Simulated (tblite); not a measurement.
# C5H10N2: the cost of one run

Programs: PySCF 2.14.0 with density-fitted response routines of our own, and tblite 0.8.0. All values are computed, except where a source is named. Atoms count from 0 throughout.

## 1. The molecule as given

17 atoms, charge 0, multiplicity 1; geometry from: force field or distance geometry start.

Bonds of the start (Å): C0–C1 1.50, C0–H7 1.09, C0–H8 1.10, C0–H9 1.11, C1–H10 1.10, C1–H11 1.10, C1–N2 1.46, C3–C4 1.51, C3–C5 1.50, C4–H12 1.09, C4–H13 1.09, C4–H14 1.08, C5–H15 1.10, C5–N6 1.30, N2–C3 1.28, N6–H16 1.04.

## 2. GFN2-xTB relaxation, start minimum

Job settings and geometry (Å):

```
{"job": {"xc": "GFN2-xTB", "basis": "xTB", "kind": "relax"}, "charge": 0, "multiplicity": 1}
C     -2.276900     0.198700    -0.236400
C     -1.255000     0.024900     0.849900
N     -0.011900     0.710200     0.490000
C      0.961900     0.059300    -0.031700
C      1.013500    -1.422200    -0.301400
C      2.205400     0.841200    -0.345700
N      2.257200     2.119900    -0.142100
H     -1.939200    -0.235800    -1.173200
H     -2.475500     1.260500    -0.415900
H     -3.232500    -0.277600     0.051700
H     -1.628400     0.465600     1.785300
H     -1.104400    -1.045600     1.077200
H      1.863600    -1.663900    -0.935800
H      0.110700    -1.740100    -0.829200
H      1.108200    -1.959100     0.634700
H      3.060500     0.281600    -0.740200
H      1.336000     2.394200     0.252900
```

Launch:

```bash
$ OMP_NUM_THREADS=1 python ens_run.py task.json out
```

One launch serves the whole session.

**Question.** How long does this first job take on 1 thread of AMD EPYC, shared host?

About 3.1 s.
